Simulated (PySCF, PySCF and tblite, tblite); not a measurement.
# C5H10N2: a scan of pyramidal angle, part 4 of 4

PySCF and tblite. Atoms count from 0.

## (17) Couplings, coordinate held at -24.2: B3LYP/pcJ-1+6-31G*

What the job is given:

```
{"job": {"kind": "j", "xc": "B3LYP", "basis": {"default": "6-31G*", "H": "pcJ-1", "N": "pcJ-1"}, "nuclei": ["H", "N"], "every": 2, "pop": false}, "charge": 0, "multiplicity": 1}
C      1.923131     0.236522    -1.786630
N      1.290630    -0.273673    -0.830873
C      0.973924     0.482611     0.297394
C      0.897074    -0.251018     1.614497
C     -0.364308     0.230000     0.984424
N     -1.245786    -0.728183     0.433831
C     -2.112419    -0.285864    -0.627003
H      2.271544     1.276578    -1.817177
H      2.146235    -0.382088    -2.641894
H      1.337500     1.515694     0.318090
H      1.079698    -1.312071     1.563595
H      1.273014     0.240506     2.498053
H     -0.817545     1.134750     1.409781
H     -1.683799    -1.330341     1.115735
H     -2.693396    -1.132094    -0.987249
H     -1.493818     0.085993    -1.444262
H     -2.807910     0.515752    -0.324819
```

Output:

```text
coarse grid: 13760 points
cycle   1  E = -305.9627600781  dE =  9.732e-01  |g| = 4.812e-01  |ddm| = 3.490e+00
cycle   2  E = -305.9021930362  dE =  6.057e-02  |g| = 7.129e-01  |ddm| = 1.237e+00
cycle   3  E = -306.0184721177  dE = -1.163e-01  |g| = 1.488e-01  |ddm| = 7.837e-01
cycle   4  E = -306.0228481014  dE = -4.376e-03  |g| = 5.082e-02  |ddm| = 1.301e-01
cycle   5  E = -306.0233851776  dE = -5.371e-04  |g| = 1.338e-02  |ddm| = 4.234e-02
cycle   6  E = -306.0234203613  dE = -3.518e-05  |g| = 3.466e-03  |ddm| = 1.327e-02
cycle   7  E = -306.0234227692  dE = -2.408e-06  |g| = 5.560e-04  |ddm| = 2.916e-03
final grid: 131744 points
cycle   8  E = -305.9967861285  dE = -5.504e-05  |g| = 6.827e-03  |ddm| = 2.346e-02
cycle   9  E = -305.9967807070  dE =  5.421e-06  |g| = 8.291e-03  |ddm| = 1.438e-02
cycle  10  E = -305.9967976577  dE = -1.695e-05  |g| = 1.756e-03  |ddm| = 8.707e-03
cycle  11  E = -305.9967983108  dE = -6.530e-07  |g| = 4.603e-04  |ddm| = 1.574e-03
cycle  12  E = -305.9967983523  dE = -4.157e-08  |g| = 1.401e-04  |ddm| = 3.535e-04
cycle  13  E = -305.9967983564  dE = -4.062e-09  |g| = 2.275e-05  |ddm| = 1.306e-04
cycle  14  E = -305.9967983565  dE = -1.021e-10  |g| = 6.480e-06  |ddm| = 2.442e-05
converged SCF energy = -305.9967983565

Indirect spin-spin couplings (Hz)
  i      j    bonds     total        FC       PSO       DSO        SD
  1 N    5 N    3      1.583     1.630    -0.067     0.011     0.009
  1 N    7 H    2      4.297     2.580     1.514     0.257    -0.055
  1 N    8 H    2    -11.554   -13.042     1.444     0.200    -0.155
  1 N    9 H    2      0.959     0.515     0.315     0.116     0.014
  1 N   10 H    3     -3.511    -3.593     0.184    -0.094    -0.009
  1 N   11 H    3     -1.707    -1.862     0.018     0.158    -0.021
  1 N   12 H    3      0.256     0.134    -0.006     0.156    -0.028
  1 N   13 H    4      0.332     0.270    -0.053     0.110     0.005
  5 N    9 H    3     -0.227    -0.323    -0.060     0.159    -0.003
  5 N   10 H    3     -4.352    -4.329     0.018    -0.069     0.027
  5 N   11 H    3     -2.080    -2.184    -0.058     0.165    -0.004
  5 N   12 H    2      0.040     0.009    -0.083     0.094     0.019
  5 N   13 H    1    -84.477   -80.815    -2.932    -0.421    -0.309
  5 N   14 H    2     -1.144    -1.053    -0.154     0.060     0.003
  5 N   15 H    2     -1.246    -1.134    -0.146     0.031     0.003
  5 N   16 H    2      0.714     0.778    -0.187     0.099     0.024
  7 H    8 H    2     16.972    17.874     2.476    -3.377         -
  7 H    9 H    4      0.523     0.096    -1.301     1.728         -
  7 H   10 H    5     -0.225     0.111     0.860    -1.195         -
  7 H   11 H    5     -0.555    -0.303     0.542    -0.795         -
  7 H   12 H    5     -0.602    -0.399     0.442    -0.645         -
  7 H   13 H    6     -0.484    -0.245     1.158    -1.397         -
  7 H   14 H    7     -0.207     0.024     0.607    -0.838         -
  7 H   16 H    7     -0.190    -0.034     0.394    -0.550         -
  8 H    9 H    4     -1.555    -0.882     1.219    -1.892         -
  8 H   11 H    5     -0.669    -0.294     0.963    -1.338         -
  8 H   12 H    5     -0.712    -0.342     0.983    -1.353         -
  8 H   13 H    6     -0.409    -0.241     0.955    -1.124         -
  8 H   16 H    7     -0.236    -0.026     0.573    -0.783         -
  9 H   10 H    3      3.622     4.457     1.806    -2.641         -
  9 H   11 H    3      7.609     7.596     0.136    -0.124         -
  9 H   12 H    3      6.467     6.305    -0.212     0.374         -
  9 H   13 H    4      0.550     0.985     1.750    -2.185         -
  9 H   14 H    5     -0.374    -0.008     0.997    -1.363         -
  9 H   16 H    5     -0.183    -0.008     0.385    -0.560         -
 10 H   11 H    2     -6.495    -5.772     2.237    -2.961         -
 10 H   12 H    3      4.565     5.441     1.856    -2.731         -
 10 H   13 H    4      0.152     0.027    -0.400     0.524         -
 10 H   14 H    5     -0.244    -0.114     0.648    -0.777         -
 10 H   15 H    5     -0.187    -0.009     0.657    -0.836         -
 10 H   16 H    5     -0.203     0.088     0.999    -1.290         -
 11 H   12 H    3      7.500     7.514     0.167    -0.181         -
 11 H   13 H    4     -0.654    -0.306     0.789    -1.138         -
 11 H   14 H    5     -0.163     0.170     1.042    -1.375         -
 11 H   15 H    5     -0.193     0.152     0.971    -1.316         -
 11 H   16 H    5     -0.263     0.012     0.764    -1.039         -
 12 H   13 H    3     -0.869    -0.606     1.306    -1.569         -
 12 H   14 H    4     -0.985    -0.531     1.267    -1.721         -
 12 H   15 H    4      0.620     0.795     0.331    -0.507         -
 12 H   16 H    4      1.171     0.933    -0.742     0.980         -
 13 H   14 H    3      4.444     4.429     0.424    -0.409         -
 13 H   15 H    3     13.818    14.240     3.158    -3.579         -
 13 H   16 H    3     -0.633    -0.377     1.302    -1.558         -
 14 H   15 H    2    -15.343   -14.642     1.787    -2.488         -
 14 H   16 H    2    -11.379   -10.707     1.902    -2.574         -
 15 H   16 H    2    -10.100    -9.491     1.735    -2.343         -
```

Wall time 34 s (1 thread of AMD EPYC 7B13, shared host); peak memory 0.98 GiB.

This run: HOMO -5.60 eV, LUMO -0.04 eV; dipole 1.33 D.

## (18) Couplings, coordinate held at 24.5: B3LYP/pcJ-1+6-31G*

What the job is given:

```
{"job": {"kind": "j", "xc": "B3LYP", "basis": {"default": "6-31G*", "H": "pcJ-1", "N": "pcJ-1"}, "nuclei": ["H", "N"], "every": 2, "pop": false}, "charge": 0, "multiplicity": 1}
C      1.943312     0.160438    -1.740474
N      1.302769    -0.301063    -0.761668
C      0.990311     0.497542     0.333697
C      0.845475    -0.200683     1.669972
C     -0.389857     0.252858     0.984919
N     -1.309507    -0.679156     0.469305
C     -2.220456    -0.225654    -0.552869
H      2.315918     1.188716    -1.803139
H      2.141865    -0.490756    -2.577451
H      1.368903     1.524222     0.334460
H      1.049490    -1.260107     1.675302
H      1.183313     0.324668     2.549268
H     -0.880248     1.147635     1.354504
H     -0.911815    -1.591289     0.296704
H     -2.966423    -0.999018    -0.726839
H     -1.726229     0.008097    -1.507343
H     -2.724404     0.674116    -0.198055
```

Output:

```text
coarse grid: 13760 points
cycle   1  E = -305.9697097806  dE =  9.609e-01  |g| = 4.586e-01  |ddm| = 3.495e+00
cycle   2  E = -305.9276144235  dE =  4.210e-02  |g| = 6.382e-01  |ddm| = 1.066e+00
cycle   3  E = -306.0204630833  dE = -9.285e-02  |g| = 1.463e-01  |ddm| = 6.670e-01
cycle   4  E = -306.0247038755  dE = -4.241e-03  |g| = 4.982e-02  |ddm| = 1.335e-01
cycle   5  E = -306.0252162601  dE = -5.124e-04  |g| = 1.376e-02  |ddm| = 4.192e-02
cycle   6  E = -306.0252541068  dE = -3.785e-05  |g| = 3.869e-03  |ddm| = 1.428e-02
cycle   7  E = -306.0252572317  dE = -3.125e-06  |g| = 5.959e-04  |ddm| = 3.777e-03
final grid: 131744 points
cycle   8  E = -305.9989526574  dE = -5.848e-05  |g| = 7.110e-03  |ddm| = 2.574e-02
cycle   9  E = -305.9989476351  dE =  5.022e-06  |g| = 8.443e-03  |ddm| = 1.456e-02
cycle  10  E = -305.9989652067  dE = -1.757e-05  |g| = 1.743e-03  |ddm| = 8.660e-03
cycle  11  E = -305.9989658592  dE = -6.525e-07  |g| = 4.722e-04  |ddm| = 1.601e-03
cycle  12  E = -305.9989659026  dE = -4.345e-08  |g| = 1.481e-04  |ddm| = 3.643e-04
cycle  13  E = -305.9989659074  dE = -4.784e-09  |g| = 2.461e-05  |ddm| = 1.464e-04
cycle  14  E = -305.9989659075  dE = -1.239e-10  |g| = 7.571e-06  |ddm| = 2.844e-05
converged SCF energy = -305.9989659075

Indirect spin-spin couplings (Hz)
  i      j    bonds     total        FC       PSO       DSO        SD
  1 N    5 N    3      0.680     0.730    -0.078     0.008     0.020
  1 N    7 H    2      4.350     2.673     1.481     0.254    -0.057
  1 N    8 H    2    -10.761   -12.229     1.417     0.199    -0.147
  1 N    9 H    2      0.944     0.478     0.335     0.121     0.010
  1 N   10 H    3     -3.732    -3.822     0.182    -0.088    -0.003
  1 N   11 H    3     -2.069    -2.231     0.023     0.161    -0.022
  1 N   12 H    3     -0.039    -0.159    -0.012     0.154    -0.022
  5 N    9 H    3      0.193     0.101    -0.059     0.164    -0.014
  5 N   10 H    3     -2.959    -2.888    -0.077    -0.040     0.045
  5 N   11 H    3     -2.575    -2.654    -0.074     0.163    -0.010
  5 N   12 H    2     -5.130    -5.149    -0.031     0.051    -0.000
  5 N   13 H    1    -83.698   -80.290    -2.717    -0.436    -0.255
  5 N   14 H    2     -1.944    -1.854    -0.158     0.059     0.008
  5 N   15 H    2      0.515     0.574    -0.174     0.088     0.026
  5 N   16 H    2     -0.959    -0.819    -0.185     0.051    -0.006
  7 H    8 H    2     16.622    17.522     2.510    -3.410         -
  7 H    9 H    4      0.495     0.089    -1.260     1.666         -
  7 H   10 H    5     -0.246     0.088     0.854    -1.188         -
  7 H   11 H    5     -0.684    -0.425     0.559    -0.818         -
  7 H   12 H    5     -0.694    -0.483     0.463    -0.673         -
  7 H   13 H    6     -0.242     0.024     0.764    -1.030         -
  7 H   14 H    7     -0.249    -0.012     0.626    -0.862         -
  7 H   16 H    7     -0.158    -0.017     0.347    -0.487         -
  8 H    9 H    4     -1.544    -0.859     1.212    -1.897         -
  8 H   11 H    5     -0.826    -0.448     0.976    -1.354         -
  8 H   12 H    5     -0.775    -0.405     0.975    -1.344         -
  8 H   14 H    7     -0.151    -0.013     0.372    -0.510         -
  8 H   16 H    7     -0.216    -0.007     0.550    -0.759         -
  9 H   10 H    3      3.088     3.887     1.802    -2.600         -
  9 H   11 H    3      7.523     7.482     0.157    -0.115         -
  9 H   12 H    3      5.683     5.566    -0.125     0.243         -
  9 H   13 H    4     -0.629    -0.099     1.421    -1.952         -
  9 H   14 H    5     -0.205     0.154     0.985    -1.345         -
  9 H   15 H    5      0.202     0.314     0.165    -0.276         -
 10 H   11 H    2     -8.055    -7.379     2.209    -2.885         -
 10 H   12 H    3      5.193     6.097     1.843    -2.747         -
 10 H   14 H    5     -0.177    -0.027     0.719    -0.869         -
 10 H   15 H    5     -0.193     0.007     0.691    -0.891         -
 10 H   16 H    5     -0.255     0.039     0.994    -1.288         -
 11 H   12 H    3      9.140     9.170     0.180    -0.211         -
 11 H   13 H    4     -0.703    -0.205     1.115    -1.614         -
 11 H   15 H    5     -0.500    -0.159     0.962    -1.303         -
 11 H   16 H    5     -0.388    -0.141     0.697    -0.944         -
 12 H   13 H    3     12.514    13.011     3.098    -3.595         -
 12 H   14 H    4     -0.171     0.238     1.157    -1.567         -
 12 H   15 H    4      0.320     0.549     0.471    -0.700         -
 12 H   16 H    4      0.266    -0.168    -1.201     1.635         -
 13 H   14 H    3      3.272     3.292     0.468    -0.487         -
 13 H   15 H    3      0.330     0.533     0.914    -1.117         -
 13 H   16 H    3     14.214    14.652     3.184    -3.623         -
 14 H   15 H    2    -10.871   -10.203     1.873    -2.540         -
 14 H   16 H    2    -15.117   -14.395     1.899    -2.622         -
 15 H   16 H    2    -10.916   -10.290     1.770    -2.396         -
```

Wall time 34 s (1 thread of AMD EPYC 7B13, shared host); peak memory 0.98 GiB.

Key values: HOMO -5.35 eV, LUMO -0.11 eV; dipole 1.13 D.

## (19) The scan in numbers

What the job is given:

```
{"job": {"smiles": "C=N[C@@H]1C[C@@H]1NC", "charge": 0, "mult": 1, "motion": "pyramidal angle", "what": "nitrogen", "atoms": [5], "drives": [{"terms": [["t", [13, 4, 6, 5], 0.3333333333333333], ["t", [4, 6, 13, 5], 0.3333333333333333], ["t", [6, 13, 4, 5], 0.3333333333333333]], "values": [-1.3, -1, -0.7, -0.35, 0, 0.35, 0.7, 1, 1.3], "scaled": true}], "study": "scan", "seed": 14, "jobs": [{"kind": "nmr", "xc": "B3LYP", "basis": "pcSseg-1", "every": 1}, {"kind": "j", "xc": "B3LYP", "basis": {"default": "6-31G*", "H": "pcJ-1", "N": "pcJ-1"}, "nuclei": ["H", "N"], "every": 2}], "xc": "B3LYP", "basis": "pcSseg-1", "kind": "scan"}, "charge": 0, "multiplicity": 1}
C      1.877227     0.126716    -1.745823
N      1.223177    -0.311116    -0.765877
C      0.938559     0.498438     0.331673
C      0.848654    -0.192761     1.676966
C     -0.410441     0.248670     1.025689
N     -1.337811    -0.706153     0.534849
C     -2.162569    -0.213367    -0.553603
H      2.279387     1.143095    -1.814563
H      2.057557    -0.535218    -2.578555
H      1.316322     1.524570     0.312691
H      1.060376    -1.250662     1.681806
H      1.211613     0.341040     2.540985
H     -0.903378     1.133904     1.413487
H     -0.834439    -1.535314     0.233363
H     -2.864657    -0.994140    -0.839631
H     -1.580368     0.082595    -1.436474
H     -2.726207     0.651732    -0.203269
```

Output:

```text
coordinate    xTB      DFT (kcal/mol)
   -40.50    5.968    3.455
   -33.10    4.270    1.882
   -24.20    4.995    2.430
   -12.10    6.667    5.332
     0.80    6.273    5.882
    13.00    3.856    3.918
    24.50    1.109    1.250
    33.30    0.000    0.000
    40.70    1.470    1.023
```

Shieldings (ppm) of atoms that vary much, hydrogens weighed ten times:

| coordinate (°) | DFT energy (kcal/mol) | N5 | N1 | H13 | H15 | H16 |
| --- | --- | --- | --- | --- | --- | --- |
| -40.5 | 3.46 | 203.7 | -157.4 | 30.89 | 29.45 | 29.49 |
| -33.1 | 1.88 | 209.4 | -158.4 | 31.10 | 29.46 | 29.30 |
| -24.2 | 2.43 | 219.4 | -158.8 | 31.21 | 29.37 | 29.14 |
| -12.1 | 5.33 | 236.9 | -159.1 | 31.50 | 29.21 | 28.82 |
| 0.8 | 5.88 | 239.1 | -157.3 | 31.58 | 28.57 | 29.27 |
| 13.0 | 3.92 | 231.9 | -154.6 | 31.48 | 28.65 | 29.35 |
| 24.5 | 1.25 | 221.6 | -152.3 | 31.17 | 28.92 | 29.43 |
| 33.3 | 0.00 | 214.5 | -149.7 | 30.83 | 29.19 | 29.52 |
| 40.7 | 1.02 | 211.5 | -146.7 | 30.36 | 29.45 | 29.59 |

Couplings (Hz) that vary most among those listed at every point:

| coordinate (°) | N5–H13 | H13–H15 | H13–H16 | H12–H13 | N5–H12 | H14–H16 |
| --- | --- | --- | --- | --- | --- | --- |
| -40.5 | -59.2 | 14.8 | 3.0 | 2.6 | 0.5 | -10.9 |
| -24.2 | -84.5 | 13.8 | -0.6 | -0.9 | 0.0 | -11.4 |
| 0.8 | -103.2 | -1.1 | 8.3 | 7.2 | -2.6 | -15.5 |
| 24.5 | -83.7 | 0.3 | 14.2 | 12.5 | -5.1 | -15.1 |
| 40.7 | -60.8 | 3.7 | 14.2 | 12.6 | -5.3 | -14.6 |

## (20) Outcome

What follows sums up all 4 parts.

| quantity | value |
| --- | --- |
| energy range along the scan | DFT 5.88, xTB 6.67 kcal/mol |
| range of σ(N5) | 203.7 to 239.1 ppm |

What this shows: The coupling N5–H13 swings from -103.2 to -59.2 Hz along the coordinate. The DFT energy changes by 5.88 kcal/mol over the points computed, against kT of 0.59 kcal/mol at 298 K.
